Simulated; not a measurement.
# B started in the second kind of void in spinel ZnAl2O4, 57 atoms, charge 0, part 2 of 2

unnamed code, PAW.

### 3 HSE06 single point

Contents of in.yaml:

```yaml
crystal:
  lattice:
    - [8.090807, 0.000000, 0.000000]
    - [0.000000, 8.090807, 0.000000]
    - [0.000000, 0.000000, 8.090807]
  atoms:
    - { symbol: Zn, position: [0.876809, 0.373015, 0.375204] }
    - { symbol: Zn, position: [0.361578, 0.884833, 0.349812], spin: 0.125 }
    - { symbol: Zn, position: [0.368146, 0.373072, 0.878940] }
    - { symbol: Zn, position: [0.127772, 0.128668, 0.120896] }
    - { symbol: Zn, position: [0.872298, 0.879147, 0.871388] }
    - { symbol: Zn, position: [0.638616, 0.650294, 0.115114], spin: 0.125 }
    - { symbol: Zn, position: [0.631915, 0.121149, 0.626999] }
    - { symbol: Zn, position: [0.123227, 0.624893, 0.627059] }
    - { symbol: Al, position: [0.500044, 0.003735, 0.996318] }
    - { symbol: Al, position: [0.748898, 0.254333, 0.001146] }
    - { symbol: Al, position: [0.751113, 0.006737, 0.250288] }
    - { symbol: Al, position: [0.999699, 0.501612, 0.999999] }
    - { symbol: Al, position: [0.249003, 0.749774, 0.993369] }
    - { symbol: Al, position: [0.000374, 0.000054, 0.498466] }
    - { symbol: Al, position: [0.499991, 0.473693, 0.526387], spin: 0.125 }
    - { symbol: Al, position: [0.245546, 0.246440, 0.500062] }
    - { symbol: Al, position: [0.237022, 0.502485, 0.257059] }
    - { symbol: Al, position: [0.498001, 0.251562, 0.250574] }
    - { symbol: Al, position: [0.762968, 0.743046, 0.497507] }
    - { symbol: Al, position: [0.251173, 0.998902, 0.745743] }
    - { symbol: Al, position: [0.754520, 0.500022, 0.753585] }
    - { symbol: Al, position: [0.000031, 0.758377, 0.241716] }
    - { symbol: Al, position: [0.000035, 0.249114, 0.750953] }
    - { symbol: Al, position: [0.502048, 0.749498, 0.748475] }
    - { symbol: O, position: [0.514935, 0.026416, 0.229756] }
    - { symbol: O, position: [0.733309, 0.242677, 0.236386] }
    - { symbol: O, position: [0.513521, 0.242934, 0.014220] }
    - { symbol: O, position: [0.736097, 0.018522, 0.011996] }
    - { symbol: O, position: [0.008258, 0.514548, 0.235554] }
    - { symbol: O, position: [0.216117, 0.737920, 0.221084], spin: 0.125 }
    - { symbol: O, position: [0.010383, 0.736187, 0.002243] }
    - { symbol: O, position: [0.235368, 0.513810, 0.016470] }
    - { symbol: O, position: [0.014972, 0.013509, 0.734291] }
    - { symbol: O, position: [0.235622, 0.233458, 0.736089] }
    - { symbol: O, position: [0.012548, 0.234423, 0.515404] }
    - { symbol: O, position: [0.236287, 0.013011, 0.509485] }
    - { symbol: O, position: [0.263482, 0.267389, 0.264156] }
    - { symbol: O, position: [0.469773, 0.491168, 0.294007], spin: 0.125 }
    - { symbol: O, position: [0.484393, 0.252917, 0.489479] }
    - { symbol: O, position: [0.258159, 0.478924, 0.497197] }
    - { symbol: O, position: [0.515645, 0.510613, 0.747143] }
    - { symbol: O, position: [0.736556, 0.735929, 0.732634] }
    - { symbol: O, position: [0.530173, 0.706127, 0.508783], spin: 0.125 }
    - { symbol: O, position: [0.741840, 0.502902, 0.521127] }
    - { symbol: O, position: [0.783966, 0.779087, 0.262134], spin: 0.125 }
    - { symbol: O, position: [0.989719, 0.997854, 0.263897] }
    - { symbol: O, position: [0.991763, 0.764512, 0.485525] }
    - { symbol: O, position: [0.764702, 0.983637, 0.486262] }
    - { symbol: O, position: [0.764446, 0.263996, 0.766594] }
    - { symbol: O, position: [0.987519, 0.484672, 0.765634] }
    - { symbol: O, position: [0.985100, 0.265784, 0.986548] }
    - { symbol: O, position: [0.763814, 0.490591, 0.986986] }
    - { symbol: O, position: [0.266752, 0.763668, 0.757403] }
    - { symbol: O, position: [0.486544, 0.985849, 0.757108] }
    - { symbol: O, position: [0.485156, 0.770342, 0.973593] }
    - { symbol: O, position: [0.263988, 0.988054, 0.981557] }
    - { symbol: B, position: [0.500079, 0.676135, 0.323647], spin: 0.125 }
  symmetry: { detect: false }
kpoints:
  mp_grid: { grid: [1, 1, 1], shift: [0.25, 0.25, 0.25] }
hamiltonian:
  xc: hse06
magnetization:
  spin_polarized: true
scf:
  occupations: { method: fermi_dirac, width: 0.01 }
output:
  forces: true
  eigenvalues: true
  populations: true
  eigenstates: { kpoints: [[0.25, 0.25, 0.25]], e_range: [-6.0, 6.0], localisation: true }
```

Command:

```bash
dft run in.yaml --threads 8 --pin off --max-ram 13300MiB --runs-dir r --events-out ev --progress --plain
```

Log:

```text
Pseudopotentials: kind: paw
Functional definition: HSE06
  parameter a = 0.25
  parameter omega = 0.11/bohr
  exchange = pbe_x - a*pbe_x_sr(omega) + a*exact_x_sr(omega)
  correlation = pbe_c
Crystal: 57 atoms, lattice volume = 529.634 Å³
Basis set: ecut = 420 eV, 10395 PW (Γ), exchange–correlation on 120×120×120 points (8 copies of the dense FFT grid, shifted against one another)
Bands: 227, of which v1, the nominal top of the filled ones, is band 170 counted from 1 (169 counted from 0)
Symmetry: 1 space group operations
k-points: 1
Non-local potential: Zn, projectors of the file, l = 0: 2, l = 1: 2, l = 2: 3, l = 3: 1
Non-local potential: Al, projectors of the file, l = 0: 2, l = 1: 2, l = 2: 1
Non-local potential: O, projectors of the file, l = 0: 2, l = 1: 2, l = 2: 1
Non-local potential: B, projectors of the file, l = 0: 2, l = 1: 2, l = 2: 1
PAW form: soft (Blöchl's): semilocal exchange-correlation on the pseudo side does not see the compensation charge
PAW frozen core: Zn, regenerated for the run's functional, and the local potential with it (the file was generated under x = pbe(κ = 0.804, μ = 0.2195149727645171), c = pbe(β = 0.06672455060314922))
PAW frozen core: Al, regenerated for the run's functional, and the local potential with it (the file was generated under x = pbe(κ = 0.804, μ = 0.2195149727645171), c = pbe(β = 0.06672455060314922))
PAW frozen core: O, regenerated for the run's functional, and the local potential with it (the file was generated under x = pbe(κ = 0.804, μ = 0.2195149727645171), c = pbe(β = 0.06672455060314922))
PAW frozen core: B, regenerated for the run's functional, and the local potential with it (the file was generated under x = pbe(κ = 0.804, μ = 0.2195149727645171), c = pbe(β = 0.06672455060314922))
PAW one-centre angular grid: Zn, 590 points (default); XC on 64 Gauss nodes
PAW one-centre angular grid: Al, 110 points (default); XC on 64 Gauss nodes
PAW one-centre angular grid: O, 110 points (default); XC on 96 Gauss nodes
PAW one-centre angular grid: B, 110 points (default); XC on 64 Gauss nodes
Initial density: superposition of atomic densities (chi_scale 0.1, normalization cell, long waves kept (reshape's long-wave potential 0.30 eV rms))
Starting moments: Σ|m| = 1 μB on 8 of 57 sites
Initial wavefunctions: pseudopotential atomic-orbital guess
Functional: x = pbe(κ = 0.804, μ = 0.2195149727645171), c = pbe(β = 0.06672455060314922), warm-up for x = pbe(κ = 0.804, μ = 0.2195149727645171) + 0.25 (exact − pbe) at short range (hse, ω = 0.20786987370883472 Å⁻¹), c = pbe(β = 0.06672455060314922); HSE06 as pw.x's `hse` composes it (authors' and Libxc's form: `xc: wpbeh`)
iter 1 solved again at ethr=2.02e-2 eV; its pass at ethr=1.00e-1 eV (dr2=6.85e1 eV) is discarded
SCF iter   1: F=—  HF=-53547.491586 eV  |F-HF|=—  |Δ(HF+E_count)|=         —  Δρ=6.35e-2 (↑6.19e-2 ↓6.35e-2)  dr2=6.85e1  dr2_m=1.72e-1  M=0.999 μB ∫|m|=1.032 μB  β_m=0.30  ethr=2.02e-2  ⟨swp⟩=2.0  Hψ=2458  notcnv=0
preconditioner: auto → none  [insulator: Δε(μ)=0.150 eV  Ē_g=17.239 eV  σ=0.010 eV  W_gap=1.00  n_scr=146 (ndim 8)  ℏωp=29.7 eV  f_vac=0.000  D(μ)=0.11/eV (n_scr^D=0)]
SCF iter   2: F=—  HF=-53526.077597 eV  |F-HF|=—  |Δ(HF+E_count)|=    2.14e1  Δρ=2.85e-2 (↑2.75e-2 ↓2.85e-2)  dr2=1.16e1  dr2_m=8.27e-2  M=1.000 μB ∫|m|=1.047 μB  β_m=0.30  ethr=2.02e-2  ⟨swp⟩=3.0  Hψ=983  notcnv=0
SCF iter   3: F=—  HF=-53524.586824 eV  |F-HF|=—  |Δ(HF+E_count)|=    1.49e0  Δρ=1.26e-2 (↑1.26e-2 ↓1.22e-2)  dr2=1.27e0  dr2_m=4.08e-2  M=1.000 μB ∫|m|=1.041 μB  β_m=0.30  ethr=3.43e-3  ⟨swp⟩=6.0  Hψ=1407  notcnv=0
SCF iter   4: F=—  HF=-53524.419840 eV  |F-HF|=—  |Δ(HF+E_count)|=   1.67e-1  Δρ=7.27e-3 (↑6.82e-3 ↓7.27e-3)  dr2=5.31e-1  dr2_m=2.50e-2  M=1.000 μB ∫|m|=1.046 μB  β_m=0.30  ethr=3.74e-4  ⟨swp⟩=6.0  Hψ=1390  notcnv=0  defer=2
iter 5 solved again at ethr=7.57e-6 eV; its pass at ethr=1.57e-4 eV (dr2=2.57e-2 eV) is discarded
SCF iter   5: F=—  HF=-53524.482119 eV  |F-HF|=—  |Δ(HF+E_count)|=   6.23e-2  Δρ=2.26e-3 (↑2.26e-3 ↓1.89e-3)  dr2=2.59e-2  dr2_m=1.38e-2  M=1.000 μB ∫|m|=1.049 μB  β_m=0.30  ethr=7.57e-6  ⟨swp⟩=8.5  Hψ=2225  notcnv=0  defer=2
SCF iter   6: F=—  HF=-53524.494358 eV  |F-HF|=—  |Δ(HF+E_count)|=   1.22e-2  Δρ=2.09e-3 (↑2.09e-3 ↓1.60e-3)  dr2=2.12e-2  dr2_m=7.83e-3  M=1.000 μB ∫|m|=1.053 μB  β_m=0.30  ethr=7.57e-6  ⟨swp⟩=5.5  Hψ=1477  notcnv=0
SCF iter   7: F=—  HF=-53524.503470 eV  |F-HF|=—  |Δ(HF+E_count)|=   9.11e-3  Δρ=1.11e-3 (↑1.11e-3 ↓9.46e-4)  dr2=1.65e-3  dr2_m=4.41e-3  M=1.000 μB ∫|m|=1.056 μB  β_m=0.30  ethr=6.26e-6  ⟨swp⟩=5.0  Hψ=1046  notcnv=0  defer=1
Mixer restart at iter 7: flushing history
spin-set hold released at iteration 7 (site moments contracting): the magnetisation degrees of freedom join the quasi-Newton model from the next iteration; the mixer history was flushed
[... 3 lines left out ...]
SCF 1 stopped early in 10 iterations: F = -53524.511874 eV  dr2 = 1.37e-5
Initial density: handed on by an earlier stage of this run
Starting moments: Σ|m| = 1 μB on 8 of 57 sites; this step starts from the density that it was given
Initial wavefunctions: those handed on with the density
Functional: x = pbe(κ = 0.804, μ = 0.2195149727645171) + 0.25 (exact − pbe) at short range (hse, ω = 0.20786987370883472 Å⁻¹), c = pbe(β = 0.06672455060314922); HSE06 as pw.x's `hse` composes it (authors' and Libxc's form: `xc: wpbeh`)
Exchange kernel: α = 0.2500, screened, ω = 0.2079 Å⁻¹, Wigner–Seitz truncation, v(0) = 785.7326 eV·Å³, q-mesh 1×1×1, nearest image of the exchange supercell L = 8.09 Å, pair-density grid 40×40×40, without the augmentation charges, whose exchange is taken in its separable form (sized by the pseudopotential files, 54×54×54 at the most)
Frozen-core exchange: fock
[... 1 line left out ...]
preconditioner: auto → none  [insulator: Δε(μ)=1.993 eV  Ē_g=18.602 eV  σ=0.010 eV  W_gap=1.00  n_scr=146 (ndim 8)  ℏωp=29.7 eV  f_vac=0.000  D(μ)=0.00/eV (n_scr^D=0)]
[... 5 lines left out ...]
  Residual-converged pass: ⟨swp⟩=3.0  Hψ=1126  notcnv=0  max |occ|·‖R‖ = 4.3e-6 eV (tolerance 6.7e-6 eV)  dr2=5.75e-5  dr2_m=2.19e-6  dr2_onsite=3.37e-5  max |Δocc| = 0.0e0
hybrid outer 1: dexx = +1.670e-1 eV, tail = 5.23e-4 eV
[... 1 line left out ...]
preconditioner: auto → none  [insulator: Δε(μ)=2.083 eV  Ē_g=18.486 eV  σ=0.010 eV  W_gap=1.00  n_scr=146 (ndim 8)  ℏωp=29.7 eV  f_vac=0.001  D(μ)=0.00/eV (n_scr^D=0)]
[... 1 line left out ...]
SCF iter   3: F=—  HF=-53529.536814 eV  |F-HF|=—  |Δ(HF+E_count)|=   1.49e-7  Δρ=7.86e-6 (↑7.86e-6 ↓7.49e-6)  dr2=7.23e-7  dr2_m=4.07e-8  M=1.000 μB ∫|m|=1.112 μB  β_m=0.56  ethr=3.22e-9  ⟨swp⟩=5.0  Hψ=1012  notcnv=0  defer=5
SCF iter   4: F=—  HF=-53529.536814 eV  |F-HF|=—  |Δ(HF+E_count)|=   4.42e-7  Δρ=5.62e-6 (↑5.52e-6 ↓5.62e-6)  dr2=3.37e-7  dr2_m=2.02e-8  M=1.000 μB ∫|m|=1.112 μB  β_m=0.51  ethr=1.85e-10  ⟨swp⟩=6.5  Hψ=1475  notcnv=0  defer=1
SCF iter   5: F=—  HF=-53529.536814 eV  |F-HF|=—  |Δ(HF+E_count)|=   7.20e-8  Δρ=3.18e-6 (↑3.15e-6 ↓3.18e-6)  dr2=9.80e-8  dr2_m=7.65e-9  M=1.000 μB ∫|m|=1.112 μB  β_m=0.63  ethr=9.74e-11  ⟨swp⟩=4.0  Hψ=850  notcnv=0  defer=17
SCF iter   6: F=—  HF=-53529.536814 eV  |F-HF|=—  |Δ(HF+E_count)|=   6.93e-9  Δρ=6.21e-7 (↑6.21e-7 ↓6.11e-7)  dr2=2.01e-9  dr2_m=1.06e-9  M=1.000 μB ∫|m|=1.112 μB  β_m=0.65  ethr=2.87e-11  ⟨swp⟩=7.5  Hψ=1303  notcnv=0
SCF iter   7: F=—  HF=-53529.536814 eV  |F-HF|=—  |Δ(HF+E_count)|=   1.08e-9  Δρ=2.64e-7 (↑2.64e-7 ↓2.43e-7)  dr2=2.49e-10  dr2_m=2.15e-10  M=1.000 μB ∫|m|=1.112 μB  β_m=0.68  ethr=1.90e-12 (applied; sched 1.00e-12)  ⟨swp⟩=5.0  Hψ=807  notcnv=0
SCF iter   8: F=-53529.536814 eV  HF=-53529.536814 eV  |F-HF|=0.00e0  |Δ(HF+E_count)|=  3.49e-10  Δρ=1.02e-7 (↑1.02e-7 ↓8.51e-8)  dr2=6.07e-11  dr2_m=2.42e-11  M=1.000 μB ∫|m|=1.112 μB  ethr=1.92e-12 (applied; sched 1.00e-12)  ⟨swp⟩=6.0  Hψ=812  notcnv=0
SCF 3 converged in 8 iterations: F = -53529.536814 eV  dr2 = 6.07e-11
  Residual-converged pass: ⟨swp⟩=3.0  Hψ=979  notcnv=0  max |occ|·‖R‖ = 1.8e-7 eV (tolerance 2.7e-7 eV)  dr2=6.74e-11  dr2_m=2.60e-11  dr2_onsite=7.42e-12  max |Δocc| = 0.0e0
[... from here the SCF cycle lines were not kept, up to the last twenty ...]
hybrid outer 2: dexx = +1.443e-5 eV, tail = 8.79e-8 eV, Δε = 3.45e-3 eV (about 5.43e-5 eV left of the loop's levels), ΔF = 8.18e-3 eV/Å (tail 1.02e-3)
SCF iter   1: F=—  HF=-53529.536813 eV  |F-HF|=—  |Δ(HF+E_count)|=         —  Δρ=6.37e-7 (↑6.37e-7 ↓6.31e-7)  dr2=4.77e-9  dr2_m=2.12e-10  M=1.000 μB ∫|m|=1.112 μB  β_m=0.30  ethr=1.30e-10  ⟨swp⟩=12.5  Hψ=1250  notcnv=0
preconditioner: auto → none  [insulator: Δε(μ)=2.084 eV  Ē_g=18.487 eV  σ=0.010 eV  W_gap=1.00  n_scr=146 (ndim 8)  ℏωp=29.7 eV  f_vac=0.001  D(μ)=0.00/eV (n_scr^D=0)]
SCF iter   2: F=—  HF=-53529.536813 eV  |F-HF|=—  |Δ(HF+E_count)|=   3.89e-9  Δρ=5.42e-7 (↑5.39e-7 ↓5.42e-7)  dr2=2.78e-9  dr2_m=1.78e-10  M=1.000 μB ∫|m|=1.112 μB  β_m=0.54  ethr=2.71e-12 (applied; sched 1.27e-12)  ⟨swp⟩=7.0  Hψ=1149  notcnv=0  defer=3
SCF iter   3: F=—  HF=-53529.536813 eV  |F-HF|=—  |Δ(HF+E_count)|=  8.73e-11  Δρ=1.43e-7 (↑1.43e-7 ↓1.36e-7)  dr2=2.13e-10  dr2_m=1.84e-11  M=1.000 μB ∫|m|=1.112 μB  β_m=0.53  ethr=1.96e-12 (applied; sched 1.00e-12)  ⟨swp⟩=4.5  Hψ=827  notcnv=0
SCF iter   4: F=-53529.536813 eV  HF=-53529.536813 eV  |F-HF|=7.28e-11  |Δ(HF+E_count)|=  1.75e-10  Δρ=6.00e-8 (↑6.00e-8 ↓5.56e-8)  dr2=4.26e-11  dr2_m=4.21e-12  M=1.000 μB ∫|m|=1.112 μB  ethr=1.88e-12 (applied; sched 1.00e-12)  ⟨swp⟩=3.5  Hψ=797  notcnv=0
SCF 4 converged in 4 iterations: F = -53529.536813 eV  dr2 = 4.26e-11
  Residual-converged pass: ⟨swp⟩=3.0  Hψ=819  notcnv=0  max |occ|·‖R‖ = 2.6e-7 eV (tolerance 2.7e-7 eV)  dr2=4.58e-11  dr2_m=4.99e-12  dr2_onsite=2.59e-11  max |Δocc| = 0.0e0
hybrid outer 3: dexx = +3.282e-9 eV, tail = 1.69e-10 eV, Δε = 3.68e-5 eV (about 1.93e-6 eV left of the loop's levels), ΔF = 2.02e-4 eV/Å (tail 3.60e-5)
NSCF: frozen V_eff on 1 k-points
this state was not tested for a lower state beside it, because the functional holds exact exchange (a hybrid, or Hartree-Fock), whose exchange loop this test does not read (fock_operator); the stability check (scf.self_checks: high) cannot read this state: a pseudopotential is PAW: the check reads norm-conserving sets alone
hybrid SCF converged: 3 outer / 18 inner (+10 warm-up), last move |dexx| = 3.28e-9 eV, tail = 1.69e-10 eV
Magnetization: 1.0000 μB (170.0000 up, 169.0000 down)
Absolute magnetization: 1.1304 μB (∫|ρ↑−ρ↓|, with the PAW one-centre terms)
Spin contamination: 0.0080 ħ² per cell (⟨S²⟩ above its minimum at these occupations)
Per-site moments (μB) at R_I (Å): [(0.0002902348005917041, 0.7924673098401149), (0.02956147228205089, 0.8011491107262658), (2.4926927740667555e-5, 0.7922627541667546), (9.495203391520611e-5, 0.7941482228913702), (9.559545609580565e-5, 0.7942032055388938), (0.02943364536933797, 0.8009646655720609), (2.383521350673005e-5, 0.7922427746852438), (0.00028808079577802124, 0.7924458534237432), (3.70501909 [...]
Free energy (F): -53529.536813 eV
Harris-Foulkes:  -53529.536813 eV  (|F-HF|=7.28e-11)
Internal energy: -53529.536813 eV  (E = F + TS)
E sigma→0 (E₀):  -53529.536813 eV
Fermi energy:    12.377780 eV
--- Per-component energies (eV) ---
  E_band       = -13.762695
  E_kinetic    = 7287.912961
  E_local      = -24763.258335  (includes V_loc(G=0)·N_el)
  E_nonlocal   = 6642.652653
  E_hartree    = 10013.295649
  E_xc         = -3347.314165
  E_vxc        = -3191.973866  (∫ρ·V_xc dr)
  E_exx        = -1043.524103  (= α·E_x^exact, valence–valence)
  E_paw        = -27103.957191  (= ΣΔE_a)
  E_vpaw       = -3928.716629  (= ΣTr[D̂ρ^β])
  E_aug_tail   = 0.076758  (compensation charges beyond the density's cutoff)
  E_ewald      = -21218.963134
  E_core_change = 3.542092  (= ΣΔE_core)
  E_smearing   = -0.000000  (= −TS)
  E_closure    = 0.000001  (closes the sum)
  Σ components = -53529.536813   (vs F -53529.536813, Δ=0.00e0)
--- Forces (eV/Å), atoms counted from 1 ---
  atom   1  Zn    -0.00096094     0.00554397    -0.00140965
  atom   2  Zn     0.00079272     0.03502490    -0.09860764
  atom   3  Zn     0.01738540     0.01653372     0.00445110
  atom   4  Zn    -0.02175403     0.00580417    -0.00227107
  atom   5  Zn     0.02191488     0.00252064    -0.00623838
  atom   6  Zn    -0.00153057     0.09950170    -0.03359017
  atom   7  Zn    -0.01724462    -0.00510560    -0.01654060
  atom   8  Zn     0.00079197     0.00125134    -0.00548076
  atom   9  Al    -0.00001324    -0.02657204     0.02686577
  atom  10  Al    -0.00039222    -0.00786996    -0.00752455
  atom  11  Al     0.00688344    -0.06553369     0.00292563
  atom  12  Al     0.00181370     0.01604323    -0.00094664
  atom  13  Al    -0.00815530    -0.00301819     0.06714404
  atom  14  Al    -0.00148692     0.00103615    -0.01592898
  atom  15  Al     0.00012895     0.11490385    -0.11413758
  atom  16  Al    -0.00864270     0.01407178     0.01678193
  atom  17  Al     0.06672961     0.03975291    -0.02462159
  atom  18  Al     0.00187010    -0.06954082     0.00201275
  atom  19  Al    -0.06614609     0.02418049    -0.03669738
  atom  20  Al     0.00043007     0.00756802     0.00785429
  atom  21  Al     0.00839116    -0.01677805    -0.01449834
  atom  22  Al     0.00186004     0.00186276    -0.00204748
  atom  23  Al     0.00002166     0.00351958    -0.00363952
  atom  24  Al    -0.00161112    -0.00064890     0.06888348
  atom  25  O      0.07697301     0.16333574    -0.07828788
  atom  26  O     -0.11990670    -0.12645070    -0.12046430
  atom  27  O      0.11929891    -0.11246794     0.11506439
  atom  28  O     -0.13643685     0.12485944     0.10854572
  atom  29  O      0.15827081     0.07753985    -0.13500258
  atom  30  O     -0.28681658    -0.02349108    -0.08043550
  atom  31  O      0.10487748    -0.13917419     0.11026309
  atom  32  O     -0.13676655     0.10844315     0.08110557
  atom  33  O      0.11326189     0.12267027    -0.12596115
  atom  34  O     -0.11649437    -0.12683795    -0.11772278
  atom  35  O      0.13479476    -0.12901140     0.12038582
  atom  36  O     -0.10626660     0.10658905     0.13597074
  atom  37  O      0.09761636     0.09244562     0.12168986
  atom  38  O     -0.06163208    -0.11443349     0.02778182
  atom  39  O     -0.10458793     0.20157282    -0.05274031
  atom  40  O      0.08517646    -0.16634225    -0.08960814
  atom  41  O      0.10467647     0.05224090    -0.20193546
  atom  42  O     -0.09772661    -0.12204301    -0.09321365
  atom  43  O      0.06217538    -0.02905470     0.11278314
  atom  44  O     -0.08552216     0.08969398     0.16565082
  atom  45  O      0.28715233     0.07947450     0.02261475
  atom  46  O     -0.10541422    -0.11029932     0.13908968
  atom  47  O     -0.15820582     0.13499678    -0.07813259
  atom  48  O      0.13651505    -0.08154414    -0.10929236
  atom  49  O      0.11634581     0.11734743     0.12673572
  atom  50  O     -0.13450638    -0.12053376     0.12854790
  atom  51  O     -0.11308787     0.12581393    -0.12222848
  atom  52  O      0.10525565    -0.13615115    -0.10513956
  atom  53  O      0.11934222     0.12056521     0.12662502
  atom  54  O     -0.11971253    -0.11422823     0.11298442
  atom  55  O     -0.07687100     0.07747373    -0.16154151
  atom  56  O      0.13643685    -0.10833179    -0.12440067
  atom  57  B      0.00070306    -0.22860777     0.22741145
  max |Σ_I F_I| component: 1.18e-4 eV/Å
--- Band table (eV) ---
  k-point 0 ↑: bands = [... 157 lower levels ..., "5.6782", "5.7458", "5.7606", "5.7908", "5.8315", "5.8370", "5.9643", "6.0094", "6.0500", "6.2205", "6.2727", "9.4364", "11.3389", "13.4224", "14.7128", "14.7275", "14.9867", "15.2419", "15.3782", "15.6106", "15.8511", "16.1974", "16.3199", "16.4860", ... 46 higher levels ...]
  k-point 0 ↓: bands = [... 157 lower levels ..., "5.6908", "5.7645", "5.7856", "5.8116", "5.8609", "5.8917", "5.9847", "6.0355", "6.0624", "6.2404", "6.2898", "9.9507", "13.4249", "13.5544", "14.7426", "14.9223", "15.0038", "15.3251", "15.4651", "15.7137", "15.8956", "16.2465", "16.4239", "16.5538", ... 46 higher levels ...]
--- Löwdin populations: 57 sites ---
  site symbol       q [e]    m [muB]
     0     Zn     10.4396     0.0001
     1     Zn     10.4881     0.0394
[... 3 atoms left out ...]
     5     Zn     10.4885     0.0393
[... 8 atoms left out ...]
    14     Al      1.7116    -0.0024
[... 14 atoms left out ...]
    29      O      6.9258     0.0531
[... 7 atoms left out ...]
    37      O      6.6788     0.0551
[... 4 atoms left out ...]
    42      O      6.6794     0.0552
[... 1 atom left out ...]
    44      O      6.9259     0.0528
[... 9 atoms left out ...]
    54      O      6.9336     0.0044
[... 1 atom left out ...]
    56      B      3.5290     0.6357
  spilling = 0.008052 (of n_electrons = 339.000000)
```

Run time: 3.6 min. Hardware: 8 threads of Intel Xeon Platinum 8259CL at 2.50GHz, shared host; peak memory 2.8 GiB.

Top filled level 11.339 eV, lowest empty level 13.422 eV: 2.08 eV apart at the single k point (¼, ¼, ¼).

Frontier states and how far they spread:

```csv
level (eV),spin,filling,atoms sharing it,main element,its share,largest atom
0.00,up,1.00,5.1,B,0.39,B57 (0.39)
2.08,up,0.00,47.0,O,0.57,–
2.09,down,0.00,41.9,O,0.55,–
2.22,down,0.00,10.7,O,0.43,B57 (0.23)
```

On these atoms HSE06 leaves forces up to 0.32 eV/Å (on B57), as they were relaxed at another level of theory (and may have been on other k points).

Largest Löwdin moments: B57 +0.64, O43 +0.06, O38 +0.06, O30 +0.05, O45 +0.05, Zn2 +0.04.

### 4 Summary of results

What follows sums up all 2 parts.

| level | time | top filled to lowest empty (eV) | moment (μB) |
| --- | --- | --- | --- |
| PBEsol, relaxation | 66 s (8 CPU threads) | 0.72 | 1.00 |
| HSE06 | 3.6 min (8 CPU threads) | 2.08 | 1.00 |

```
            quantity                             value
          relaxation  9 recorded steps, 3.62 eV gained
       largest shift                      0.40 Å (B57)
largest local moment                     +0.64 μB on B
```

**In words.** Relaxation gains 3.62 eV, with shifts up to 0.40 Å (B57). At the same k points, PBEsol gives a spacing 1.37 eV smaller than the 2.08 eV of HSE06. In a defect cell this spacing can involve defect levels, so it need not be the gap.
